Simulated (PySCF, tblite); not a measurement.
# C5H9NO4: geometry, infrared bands and NMR shifts

Aim: predict the infrared bands and NMR shifts of C5H9NO4 (`CC(=O)OCOCC(N)=O`).

Computed with tblite 0.8.0 and PySCF 2.14.0, with density-fitted response routines of our own, on a single molecule in the gas phase. Atoms are numbered from 0 throughout.

### 1 The molecule as given

19 atoms, charge 0, multiplicity 1; geometry from: force field or distance geometry start.

Bonds of the start (Å): C0–C1 1.50, C1–O2 1.22, C1–O3 1.36, O3–C4 1.44, C4–O5 1.43, O5–C6 1.41, C6–C7 1.54, C7–N8 1.35, C7–O9 1.24, C0–H10 1.10, C0–H11 1.08, C0–H12 1.08, C4–H13 1.10, C4–H14 1.09, C6–H15 1.09, C6–H16 1.10, N8–H17 1.01, N8–H18 1.02.

### 2 Geometry optimisation with GFN2-xTB

Job settings and geometry (Å):

```
{"job": {"kind": "relax", "xc": "GFN2-xTB", "basis": "xTB"}, "charge": 0, "multiplicity": 1}
C      2.299800     1.975300    -1.435200
C      1.333300     1.157900    -0.634100
O      0.485700     1.616100     0.113700
O      1.582300    -0.160700    -0.832800
C      0.689100    -1.037000    -0.116600
O     -0.615900    -0.977300    -0.698900
C     -1.576900    -1.653400     0.086100
C     -2.051700    -0.924900     1.356200
N     -1.797000     0.404500     1.405000
O     -2.662400    -1.499000     2.263300
H      2.070700     3.037200    -1.282200
H      3.313300     1.778800    -1.111000
H      2.164600     1.750800    -2.486100
H      1.081300    -2.054800    -0.236100
H      0.687100    -0.779500     0.946800
H     -2.464500    -1.798600    -0.528300
H     -1.204400    -2.645000     0.375300
H     -2.107100     0.932900     2.207600
H     -1.237200     0.886100     0.706000
```

Command:

```console
OMP_NUM_THREADS=1 python probes_run.py task.json out
```

The driver reads the jobs from task.json and runs them one after another.

The program printed:

```text
step      E/eV     max force
  0    -938.52166    1.749
  1    -938.59887    1.622
  2    -938.63377    0.469
  3    -938.64364    0.255
  4    -938.65209    0.213
  5    -938.65656    0.199
  6    -938.65889    0.203
  7    -938.66039    0.113
  8    -938.66153    0.087
  9    -938.66258    0.068
 10    -938.66308    0.054
 11    -938.66374    0.052
 12    -938.66429    0.057
 13    -938.66482    0.051
 14    -938.66522    0.047
 15    -938.66556    0.043
 16    -938.66584    0.041
 17    -938.66609    0.033
 18    -938.66633    0.033
 19    -938.66657    0.036
 20    -938.66681    0.037
 21    -938.66703    0.037
 22    -938.66723    0.032
 23    -938.66742    0.036
 24    -938.66763    0.047
 25    -938.66787    0.052
 26    -938.66815    0.045
 27    -938.66844    0.045
 28    -938.66874    0.041
 29    -938.66901    0.039
 30    -938.66923    0.041
 31    -938.66944    0.037
 32    -938.66968    0.042
 33    -938.66997    0.045
 34    -938.67029    0.044
 35    -938.67058    0.040
 36    -938.67079    0.033
 37    -938.67096    0.040
 38    -938.67113    0.041
 39    -938.67133    0.033
 40    -938.67152    0.034
 41    -938.67168    0.027
 42    -938.67181    0.031
 43    -938.67191    0.027
 44    -938.67199    0.022
 45    -938.67205    0.018
 46    -938.67210    0.016
 47    -938.67214    0.014
 48    -938.67219    0.018
 49    -938.67225    0.022
 50    -938.67231    0.020
 51    -938.67236    0.022
 52    -938.67241    0.017
 53    -938.67245    0.015
 54    -938.67249    0.014
 55    -938.67252    0.016
 56    -938.67255    0.018
 57    -938.67258    0.014
 58    -938.67260    0.012
 59    -938.67262    0.009
```

Hardware: 1 thread of Arm Neoverse V2, shared host.

The steps of the relaxation: (not every step is listed)

```tsv
step	energy from step 0 (eV)	largest force (eV/Å)
0	0.0000	1.7488
1	-0.0772	1.6220
2	-0.1121	0.4686
3	-0.1220	0.2549
4	-0.1304	0.2129
5	-0.1349	0.1989
6	-0.1372	0.2031
7	-0.1387	0.1128
8	-0.1399	0.0866
12	-0.1426	0.0573
16	-0.1442	0.0408
20	-0.1452	0.0368
24	-0.1460	0.0469
28	-0.1471	0.0413
32	-0.1480	0.0425
36	-0.1491	0.0331
40	-0.1499	0.0336
44	-0.1503	0.0222
48	-0.1505	0.0182
52	-0.1508	0.0172
54	-0.1508	0.0142
55	-0.1509	0.0164
56	-0.1509	0.0181
57	-0.1509	0.0136
58	-0.1509	0.0124
59	-0.1510	0.0094
```

Distances of close pairs at the start and the end, largest changes first:

```tsv
bond	before (Å)	after (Å)	change (Å)
O3–C4	1.442	1.404	-0.037
C4–O5	1.430	1.396	-0.034
C7–O9	1.235	1.212	-0.023
C1–O2	1.220	1.202	-0.018
C7–N8	1.354	1.340	-0.014
C0–H10	1.097	1.085	-0.012
C4–H14	1.094	1.104	+0.010
C1–O3	1.357	1.347	-0.010
```

The final coordinates are the input of the step that follows.

### 3 Infrared spectrum with GFN2-xTB

Job settings and geometry (Å):

```
{"job": {"kind": "ir", "xc": "GFN2-xTB", "basis": "xTB"}, "charge": 0, "multiplicity": 1}
C      2.286897     1.961988    -1.473737
C      1.312152     1.178853    -0.646759
O      0.425393     1.645887     0.016603
O      1.566420    -0.140974    -0.729469
C      0.694891    -1.001064    -0.041697
O     -0.566528    -0.920339    -0.635015
C     -1.575533    -1.618889     0.061291
C     -2.052113    -0.954250     1.362364
N     -1.796041     0.358607     1.446286
O     -2.640890    -1.591479     2.208610
H      2.116046     3.024956    -1.335929
H      3.301142     1.700451    -1.183944
H      2.156514     1.698617    -2.520623
H      1.125949    -2.008133    -0.147232
H      0.653590    -0.724174     1.026272
H     -2.426654    -1.655116    -0.623723
H     -1.266776    -2.647671     0.286858
H     -2.088033     0.856621     2.270667
H     -1.236230     0.845359     0.757863
```

The program printed:

```text
mode    cm-1     km/mol
  1     -25.4      1.28
  2      51.4      4.75
  3      72.2      2.53
  4      92.7      8.27
  5     110.6      1.57
  6     149.0      1.03
  7     244.9     28.52
  8     258.0      6.10
  9     307.0      4.84
 10     336.5      4.05
 11     438.2      6.51
 12     490.7     35.36
 13     512.6     32.17
 14     521.1    249.08
 15     567.6      9.29
 16     585.5     26.34
 17     649.9     11.63
 18     686.6      7.51
 19     851.9      4.51
 20     872.6     11.08
 21     937.3     24.84
 22     990.3     15.65
 23    1005.6     38.08
 24    1033.2     42.60
 25    1042.9     39.15
 26    1073.8     76.68
 27    1098.4     31.72
 28    1117.1    150.74
 29    1186.3    289.37
 30    1210.2     79.93
 31    1230.7     11.18
 32    1295.9     18.53
 33    1307.6     87.59
 34    1341.2      6.39
 35    1364.8     46.95
 36    1423.6     19.82
 37    1435.2     12.84
 38    1437.5     20.98
 39    1450.1    119.30
 40    1459.2      5.18
 41    1767.9    682.83
 42    1786.7    366.07
 43    2837.2     39.76
 44    2889.4     35.89
 45    2909.8     33.69
 46    2970.2      6.39
 47    3037.5      1.60
 48    3046.1      1.34
 49    3072.2      5.28
 50    3381.8    289.07
 51    3508.7     28.54
```

Hardware: 1 thread of Arm Neoverse V2, shared host.

Which atoms move in the most intense modes:

```tsv
cm⁻¹	km/mol	atoms
521	249.1	H18 31 %, H17 22 %, C7 19 %, N8 15 %
1117	150.7	O5 43 %, C6 27 %, C4 11 %
1186	289.4	C1 52 %, H10 11 %
1308	87.6	C7 45 %, H17 19 %
1450	119.3	H18 37 %, H17 24 %, N8 21 %
1768	682.8	C7 51 %, O9 25 %, C1 13 %
1787	366.1	C1 50 %, O2 28 %, C7 13 %
3382	289.1	H18 88 %
```

### 4 Chemical shifts: PBE0/pcSseg-1

Settings changed since step 3:

```diff
@@ -1,2 +1,2 @@
-{"job": {"kind": "ir", "xc": "GFN2-xTB", "basis": "xTB"}, "charge": 0, "multiplicity": 1}
+{"job": {"kind": "nmr", "xc": "PBE0", "basis": "pcSseg-1"}, "charge": 0, "multiplicity": 1}
 C      2.286897     1.961988    -1.473737
```

Level: GIAO PBE0/pcSseg-1 NMR shielding, non-relativistic, gas phase.

The program printed:

```text
coarse grid: 16416 points
cycle   1  E = -550.5705844162  dE =  1.852e+00  |g| = 1.257e+00  |ddm| = 3.830e+00
cycle   2  E = -549.8587861538  dE =  7.118e-01  |g| = 2.314e+00  |ddm| = 2.657e+00
cycle   3  E = -550.8402804937  dE = -9.815e-01  |g| = 3.440e-01  |ddm| = 2.004e+00
cycle   4  E = -550.8612196531  dE = -2.094e-02  |g| = 1.089e-01  |ddm| = 2.886e-01
cycle   5  E = -550.8631253079  dE = -1.906e-03  |g| = 2.783e-02  |ddm| = 7.892e-02
cycle   6  E = -550.8632904745  dE = -1.652e-04  |g| = 6.654e-03  |ddm| = 2.516e-02
cycle   7  E = -550.8632977141  dE = -7.240e-06  |g| = 3.155e-03  |ddm| = 6.306e-03
final grid: 160216 points
cycle   8  E = -550.9616980930  dE = -1.780e-05  |g| = 1.900e-02  |ddm| = 3.038e-02
cycle   9  E = -550.9615671312  dE =  1.310e-04  |g| = 3.299e-02  |ddm| = 2.961e-02
cycle  10  E = -550.9617599801  dE = -1.928e-04  |g| = 3.678e-03  |ddm| = 2.046e-02
cycle  11  E = -550.9617623476  dE = -2.367e-06  |g| = 4.022e-04  |ddm| = 2.346e-03
cycle  12  E = -550.9617623742  dE = -2.668e-08  |g| = 1.527e-04  |ddm| = 4.129e-04
cycle  13  E = -550.9617623792  dE = -4.947e-09  |g| = 3.055e-05  |ddm| = 1.250e-04
cycle  14  E = -550.9617623793  dE = -1.344e-10  |g| = 1.650e-05  |ddm| = 2.843e-05
converged SCF energy = -550.9617623793

GIAO shielding tensors (ppm)
atom      isotropic    diamagn.    paramagn.     s11        s22        s33       span
  0 C      163.402     248.515     -85.113    141.730    154.012    194.464     52.733
  1 C        7.796     252.310    -244.513    -93.026     44.400     72.015    165.042
  2 O     -108.136     406.370    -514.505   -390.825   -217.609    284.028    674.853
  3 O      103.269     402.273    -299.005    -64.595    159.175    215.226    279.821
  4 C       94.876     247.802    -152.927     66.146     90.904    127.577     61.431
  5 O      277.155     404.100    -126.945    223.236    273.789    334.440    111.203
  6 C      116.387     244.606    -128.219     86.712    108.147    154.303     67.591
  7 C       17.079     247.387    -230.308    -72.206     30.146     93.297    165.503
  8 N      148.847     326.420    -177.572     42.225    174.164    230.153    187.928
  9 O      -69.026     394.163    -463.188   -348.955   -188.839    330.717    679.672
 10 H       29.754      27.166       2.588     25.451     28.379     35.432      9.981
 11 H       29.362      27.141       2.221     25.590     28.275     34.222      8.632
 12 H       29.308      27.816       1.492     25.675     28.167     34.081      8.406
 13 H       26.780      30.646      -3.865     22.149     26.564     31.628      9.479
 14 H       26.287      33.942      -7.655     23.421     27.197     28.242      4.821
 15 H       27.345      28.188      -0.843     23.427     26.406     32.202      8.775
 16 H       28.141      29.474      -1.333     23.831     27.471     33.122      9.291
 17 H       26.977      31.246      -4.269     22.708     23.650     34.573     11.865
 18 H       23.468      34.963     -11.495     15.584     23.554     31.267     15.683
```

It took 31 s on 1 thread of Arm Neoverse V2, shared host; peak memory 0.95 GiB.

Shifts follow as δ = σ(reference) − σ, with reference shieldings (ppm) from runs at the same level and on the same kind of geometry: 1H TMS 31.72, 13C TMS 186.9, 15N NH3 267.7, 17O H2O 336.1. The references are single molecules in the gas phase, so shifts against H2O, NH3 or PH3 are not on the usual liquid scales. Atoms listed in one row are averaged.

```tsv
atoms	environment	σ (ppm)	δ (ppm)	δ scaled to CDCl3
C1	ester carbonyl carbon	7.8	179.1	172.9
C7	amide carbonyl carbon	17.1	169.8	163.9
C4	sp3 carbon bearing two oxygens	94.9	92.0	87.9
C6	sp3 CH2 bonded to O, α to a carbonyl	116.4	70.5	66.9
C0	methyl carbon α to a carbonyl	163.4	23.5	21.0
H18	hydrogen on an amide-type nitrogen	23.47	8.25	–
H13, H14	hydrogen on an sp3 carbon bearing two oxygens	26.53	5.18	4.99
H17	hydrogen on an amide-type nitrogen	26.98	4.74	–
H15, H16	hydrogen on an sp3 CH2 bonded to O, α to a carbonyl	27.74	3.97	3.85
H10, H11, H12	hydrogen on a methyl carbon α to a carbonyl	29.47	2.24	2.22
O2	ester carbonyl oxygen	-108.1	444.2	–
O9	amide-type carbonyl oxygen	-69.0	405.1	–
O3	ester alkoxy oxygen	103.3	232.8	–
O5	ether oxygen	277.2	58.9	–
N8	amide-type nitrogen	148.8	118.9	–
```

The scaled column applies a straight-line fit of computed shieldings to shifts measured in CDCl3 (root-mean-square error 0.16 ppm for H, 1.9 ppm for C).

The run also stored atomic charges by several schemes (e):

```tsv
atoms	Mulliken	IAO	Hirshfeld	ESP fit
C0	-0.23	-0.47	-0.12	-0.65
C1	0.41	0.54	0.23	0.87
O2	-0.44	-0.45	-0.22	-0.58
O3	-0.46	-0.34	-0.10	-0.48
C4	0.31	0.14	0.07	0.33
O5	-0.52	-0.39	-0.14	-0.29
C6	0.05	-0.12	0.00	-0.32
C7	0.30	0.42	0.16	0.70
N8	-0.39	-0.50	-0.17	-0.82
O9	-0.43	-0.51	-0.31	-0.58
```

Mayer bond orders: C0–C1 1.01, C1–O2 1.90, C1–O3 1.07, O3–C4 0.90, C4–O5 0.94, O5–C6 0.92, C6–C7 0.94, C7–N8 1.24, C7–O9 1.93.

### 5 Summary of results

| quantity | value |
| --- | --- |
| strongest single infrared mode (GFN2-xTB) | 1768 cm⁻¹, 683 km/mol |
| zero-point energy (GFN2-xTB) | 90.7 kcal/mol |
| 13C shifts against TMS (PBE0/pcSseg-1) | 179.1, 169.8, 92.0, 70.5, 23.5 ppm |
| 1H shifts against TMS (PBE0/pcSseg-1) | 8.25, 5.18, 4.74, 3.97, 2.24 ppm |
| 17O shifts against H2O (PBE0/pcSseg-1) | 444.2, 405.1, 232.8, 58.9 ppm |
| 15N shifts against NH3 (PBE0/pcSseg-1) | 118.9 ppm |

What this shows: Relaxing lowered the energy by 0.151 eV in 59 steps; the bonded pair that moved most is O3–C4, from 1.442 to 1.404 Å. The lowest mode is imaginary (25i cm⁻¹), so the xTB geometry is not a minimum. The strongest single mode, at 1768 cm⁻¹, moves mainly C7. GFN2-xTB is a fitted tight-binding method: band positions and strengths are rough. Its intensities can rank the bands wrongly. C1 (ester carbonyl carbon) lies farthest downfield among carbon, at 179.1 ppm; it is a carbonyl in resonance with an O or N lone pair, the region of acids, esters and amides.
